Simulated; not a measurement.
A first try at an atomisation energy of C₃H₆, SMILES C1CC1, using the program, Python API.

`c3h6_tae.py`
```python
# -*- coding: utf-8 -*-
"""Atomisation energy of C3H6 at the given geometry."""

from collections import Counter

import dft


def energy(molecule, charge=0, unpaired=0):
    calc = (
        molecule.calculation()
        .basis(gaussian="def2-TZVP")
        .functional("pbe")
        .basis(500)
    )
    if charge:
        calc = calc.charge(charge)
    if unpaired:
        calc = calc.spin("collinear", total=unpaired)
    report = calc.run(threads=1, backend="cpu").report
    if report["published_state_doubts"]:
        print("  doubts:", report["published_state_doubts"])
    return report["free_energy_ev"]

c3h6 = (
    dft.Crystal.molecule()
    .atom("C", [-0.4923, -0.023, -0.6752])
    .atom("C", [0.7136, 0.4671, 0.0002])
    .atom("C", [-0.2322, -0.5089, 0.6618])
    .atom("H", [-1.283, 0.7412, -0.7702])
    .atom("H", [-0.4447, -0.6556, -1.5511])
    .atom("H", [0.753, 1.4978, 0.3862])
    .atom("H", [1.6904, 0.1052, -0.3755])
    .atom("H", [0.1644, -1.5245, 0.7456])
    .atom("H", [-0.7806, -0.1456, 1.5613])
)

# Hund ground states
unpaired = {"C": 2, "H": 1}
counts = Counter(site.symbol for site in c3h6.cartesian_sites)
atom_energy = {s: energy(dft.Crystal.molecule().atom(s, (0, 0, 0)), 0, unpaired[s]) for s in counts}
whole = energy(c3h6, 0, 0)
for s, e in atom_energy.items():
    print(f"{s:2s} x{counts[s]}  {e:14.5f} eV")
print(f"C3H6: {whole:.5f} eV")
split = sum(counts[s] * e for s, e in atom_energy.items()) - whole
print(f"atomisation energy (no zero-point term): {23.060548 * split:.1f} kcal/mol, {split / sum(counts.values()):.3f} eV an atom")
```

Output of `python c3h6_tae.py`:
```text
Traceback (most recent call last):
  File "c3h6_tae.py", line 41, in <module>
    atom_energy = {s: energy(dft.Crystal.molecule().atom(s, (0, 0, 0)), 0, unpaired[s]) for s in counts}
                      ~~~~~~^^^^^^^^^^^^^^^^^^^^^^^^^^^^^^^^^^^^^^^^^^^^^^^^^^^^^^^^^^^^^^
  File "c3h6_tae.py", line 20, in energy
    report = calc.run(threads=1, backend="cpu").report
             ~~~~~~~~^^^^^^^^^^^^^^^^^^^^^^^^^^
  ...
dft.RefusalError: invalid value for `basis.gaussian`: such a run doesn't read basis.ecutwfc; remove what it names
```
(Library frames cut from the traceback.)

What is wrong, and how is it mended?

The fault: a plane-wave cutoff beside a Gaussian basis. Mended:

```diff
--- before
+++ after
@@ -13,3 +13,2 @@
         .functional("pbe")
-        .basis(500)
     )
```

After the fix:

```console
$ python c3h6_tae.py
C  x3     -1028.48074 eV
H  x6       -13.59523 eV
C3H6: -3204.49033 eV
atomisation energy (no zero-point term): 864.2 kcal/mol, 4.164 eV an atom
```

Total energies depend on the basis set; only differences at equal settings carry meaning. The geometry is a force-field or estimated start, not a minimum of this method, and the basis set is short of its limit. All parts are taken at fixed geometry, without zero-point energy. This functional overbinds, so such energies come out a few per cent too high (LDA far more). Timing: 2.8 s on 1 thread of Arm Neoverse V2, with other jobs on the host, peak memory 0.18 GiB.

(A comment or docstring line of the script was reworded after the run, the code is as it ran; lines on the test bed's own set-up are left out of the output.)
